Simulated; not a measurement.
**Mo3Ru2: one candidate of a structure search**

The task: take a trial cell of Mo3Ru2 to zero force and stress.

Computed with an electronic-structure code (DFT PBE, scalar-relativistic, plane waves, PAW, unless a step's input says otherwise).

1 further run of the same task is left out (it didn't finish).

### Step 1. The structure to begin with

The structure is hexagonal, space group P6_3/mmc (No. 194). Conventional cell: a = 2.871 Å, b = 2.871 Å, c = 22.615 Å, α = 90.00°, β = 90.00°, γ = 120.00°. Around Mo (site symmetry 3m) lie 3 Ru at 2.80 Å and 9 Mo at 2.80 to 2.87 Å. Around Mo (site symmetry -6m2) lie 6 Ru at 2.80 Å and 6 Mo at 2.87 Å. Around Ru (site symmetry 3m) lie 6 Mo at 2.80 Å and 6 Ru at 2.87 Å.

Structure file:

```
CELL_PARAMETERS angstrom
2.87093 0.00000 0.00000
-1.43547 2.48630 0.00000
0.00000 0.00000 22.61462
ATOMIC_POSITIONS crystal
Mo 0.33333 0.66667 0.05000
Mo 0.33333 0.66667 0.25000
Mo 0.33333 0.66667 0.45000
Mo 0.66667 0.33333 0.75000
Mo 0.66667 0.33333 0.95000
Mo 0.66667 0.33333 0.55000
Ru 0.33333 0.66667 0.65000
Ru 0.33333 0.66667 0.85000
Ru 0.66667 0.33333 0.15000
Ru 0.66667 0.33333 0.35000
```

The start is an ordering of an alloy on its end members' structure types: elements ordered on the sites of the Os type, Ru/Mo on Os (P6_3/mmc, No. 194).

### Step 2. A first look at the guess

The input, input.yaml:

```yaml
crystal:
  lattice:
    - [2.87093293, 0.0, 0.0]
    - [-1.43546646, 2.48630085, 0.0]
    - [0.0, 0.0, 22.61462377]
  atoms:
    - { symbol: Mo, position: [0.33333333, 0.66666667, 0.05] }
    - { symbol: Mo, position: [0.33333333, 0.66666667, 0.25] }
    - { symbol: Mo, position: [0.33333333, 0.66666667, 0.45] }
    - { symbol: Mo, position: [0.66666667, 0.33333333, 0.75] }
    - { symbol: Mo, position: [0.66666667, 0.33333333, 0.95] }
    - { symbol: Mo, position: [0.66666667, 0.33333333, 0.55] }
    - { symbol: Ru, position: [0.33333333, 0.66666667, 0.65] }
    - { symbol: Ru, position: [0.33333333, 0.66666667, 0.85] }
    - { symbol: Ru, position: [0.66666667, 0.33333333, 0.15] }
    - { symbol: Ru, position: [0.66666667, 0.33333333, 0.35] }
basis:
  ecutwfc: 420
kpoints:
  mp_grid: { grid: [6, 6, 1] }
hamiltonian:
  xc: pbe
scf:
  occupations: { method: gaussian, width: 0.1 }
  lower_state_search: "off"
output:
  forces: true
  stress: true
  eigenvalues: true
```

Started as:

```console
> dft run input.yaml --threads 1 --pin off --max-ram 2560MiB --backend cpu --events-out ev --progress --plain --runs-dir out
```

The session goes on with these runs: rough relaxation on the coarse mesh; spin check on a coarse mesh; relaxation on the finer mesh.

Before running it: what results should come out? Wanted: conventional cell; volume; energy over the elements; gap on the mesh.

As calculated:

```
                              quantity                                                                        value
symmetry at the end (tolerance 0.05 Å)                                               space group P6_3/mmc (No. 194)
                     conventional cell  a = 2.768 Å, b = 2.768 Å, c = 22.681 Å, α = 90.00°, β = 90.00°, γ = 120.00°
                                volume                                                                15.04 Å³/atom
              energy over the elements                                                                +0.13 eV/atom
                       gap on the mesh                                                                 none (metal)
```

What this shows: The space group P6_3/mmc (No. 194) is kept, and the volume per atom shrinks by 6.8 % from the first guess. With a positive formation energy it can't be a ground state. No finished test with a distortion of lower symmetry is shown, so the end may be a saddle point. Other magnetic orders were not searched.

Wall times with 10 atoms in the input, where recorded: PBE single point (2 runs), 2.6 to 11 s each; PBE cell relaxation (2 runs), 23 s to 2.2 min each. They ran on one thread of Intel Xeon 6975P-C (Granite Rapids). This isn't a like-for-like benchmark. The hosts were shared, so the times are rough. The program was a development build.
